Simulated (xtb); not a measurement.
# doublet C2H7NO2Si+: GFN0-xTB

Wanted: energy and forces of doublet C2H7NO2Si+. 

The calculation is run with xtb 6.7.1.

17 further runs of the same task are left out: 17 set aside as unsound or not needed.

**1. The system as given**

C2H7NO2Si+ has 13 atoms, charge +1, and is taken as a doublet. As SMILES of the parent species, `NC(=O)CO[SiH3]`. Geometry: relaxed at GFN2-xTB. This is one conformer, not always the lowest. That shape belongs to the parent species and isn't relaxed for this state.

Bond lengths: N1–C2 1.343 Å, C2–O3 1.209 Å, C2–C4 1.531 Å, C4–O5 1.394 Å, O5–Si6 1.626 Å, N1–H7 1.005 Å, N1–H8 1.006 Å, C4–H9 1.096 Å, C4–H10 1.096 Å, Si6–H11 1.464 Å, Si6–H12 1.464 Å, Si6–H13 1.455 Å. Some angles: N1–C2–O3 124.4°, N1–C2–C4 113.7°, O3–C2–C4 121.8°, C2–C4–O5 111.9°, C4–O5–Si6 128.7°, C2–N1–H7 120.1°, C2–N1–H8 119.2°, C2–C4–H9 107.9°, C2–C4–H10 107.7°, O5–C4–H9 110.7°.

**2. Energy and forces at GFN0-xTB**

Contents of struc.xyz:

```xyz
13
C2H7NO2Si
N     -0.291870    -1.835060    -1.036160
C      0.902650    -1.421940    -0.581720
O      1.939230    -2.024730    -0.737670
C      0.848220    -0.091050     0.172250
O     -0.445900     0.423590     0.224290
Si    -0.945260     1.866440     0.783490
H     -0.363470    -2.691980    -1.557190
H     -1.103490    -1.263470    -0.872270
H      1.239420    -0.260150     1.182260
H      1.528730     0.605680    -0.330460
H     -0.641380     2.015730     2.207790
H     -0.303570     2.959100     0.049870
H     -2.363310     1.717830     0.495510
```

Command:

```
$ xtb struc.xyz --grad --gfn 0 -c 1 -u 1 > out.txt
```

What it wrote:

```text
* xtb version 6.7.1
[...]
          :  # basis functions                  44          :
[...]
          :  # electrons                        35          :
[...]
 Zeroth order Hamiltonian       ...        0 min,  0.001 sec ( 16.197%)
[...]
         ::                     SUMMARY                     ::
         :::::::::::::::::::::::::::::::::::::::::::::::::::::
         :: total energy             -17.680681957575 Eh    ::
         :: gradient norm              0.069788017276 Eh/a0 ::
         :: HOMO-LUMO gap              4.602488228608 eV    ::
         ::.................................................::
         :: H0 energy                -19.057676416712 Eh    ::
         :: repulsion energy           0.201638574673 Eh    ::
         :: electrostat energy         1.215100363801 Eh    ::
         :: -> Gsolv                   0.000000000000 Eh    ::
         ::    -> Gsasa                0.000000000000 Eh    ::
         ::    -> Gshift               0.000000000000 Eh    ::
         :: dispersion energy         -0.003116089379 Eh    ::
         :: short-range corr.         -0.036628389957 Eh    ::
         :: add. restraining           0.000000000000 Eh    ::
         :: total charge               1.000000000000 e     ::
         :::::::::::::::::::::::::::::::::::::::::::::::::::::
[...]
        18        1.0002           -0.4062389             -11.0543 (HOMO)
        19                         -0.2371005              -6.4518 (LUMO)
[...]
     #   Z          covCN         q      C6AA      α(0)
     1   7 N        2.639    -1.139    58.273    11.429
     2   6 C        2.740     0.761    16.322     6.594
     3   8 O        0.858    -0.349    20.619     6.093
     4   6 C        3.739     0.026    22.626     6.868
     5   8 O        1.621    -0.460    21.897     6.329
     6  14 Si       3.586     0.600   134.946    21.548
     7   1 H        0.860     0.553     0.279     0.828
     8   1 H        0.860     0.524     0.307     0.868
     9   1 H        0.924     0.166     1.288     1.775
    10   1 H        0.924     0.158     1.341     1.811
    11   1 H        0.918     0.048     2.344     2.395
    12   1 H        0.918     0.046     2.369     2.407
    13   1 H        0.921     0.066     2.129     2.282
[...]
     #   Z sym  total        # sym  WBO       # sym  WBO       # sym  WBO
 ---------------------------------------------------------------------------
     1   7 N    3.397 --     2 C    1.265     7 H    0.957     8 H    0.946
                             3 O    0.179
     2   6 C    3.873 --     3 O    1.762     1 N    1.265     4 C    0.820
     3   8 O    2.279 --     2 C    1.762     1 N    0.179     5 O    0.164
     4   6 C    3.928 --     5 O    1.053    10 H    0.952     9 H    0.950
                             2 C    0.820
     5   8 O    2.440 --     6 Si   1.101     4 C    1.053     3 O    0.164
     6  14 Si   3.868 --     5 O    1.101    12 H    0.893    11 H    0.892
                            13 H    0.888
     7   1 H    0.977 --     1 N    0.957
     8   1 H    0.994 --     1 N    0.946
     9   1 H    0.999 --     4 C    0.950
    10   1 H    0.996 --     4 C    0.952
[...]
          | TOTAL ENERGY              -17.680681957575 Eh   |
          | GRADIENT NORM               0.069788017276 Eh/α |
          | HOMO-LUMO GAP               4.602488228608 eV   |
           -------------------------------------------------
[...]
```

Standard error:

```text
normal termination of xtb
```

Wall time 0.034 s (1 thread of Intel Xeon Platinum 8375C at 2.90GHz (Ice Lake), shared host).

**3. Summary of results**

At GFN0-xTB:

| quantity | value |
| --- | --- |
| total energy | -17.68068 Eh |
| HOMO energy (partly filled) | -11.05 eV |
| LUMO energy | -6.45 eV |
| dispersion energy | -8.18 kJ/mol |
| largest force on an atom | 2.323 eV/Å |
| mean polarisability (D4 model) | 71.2 bohr³ |
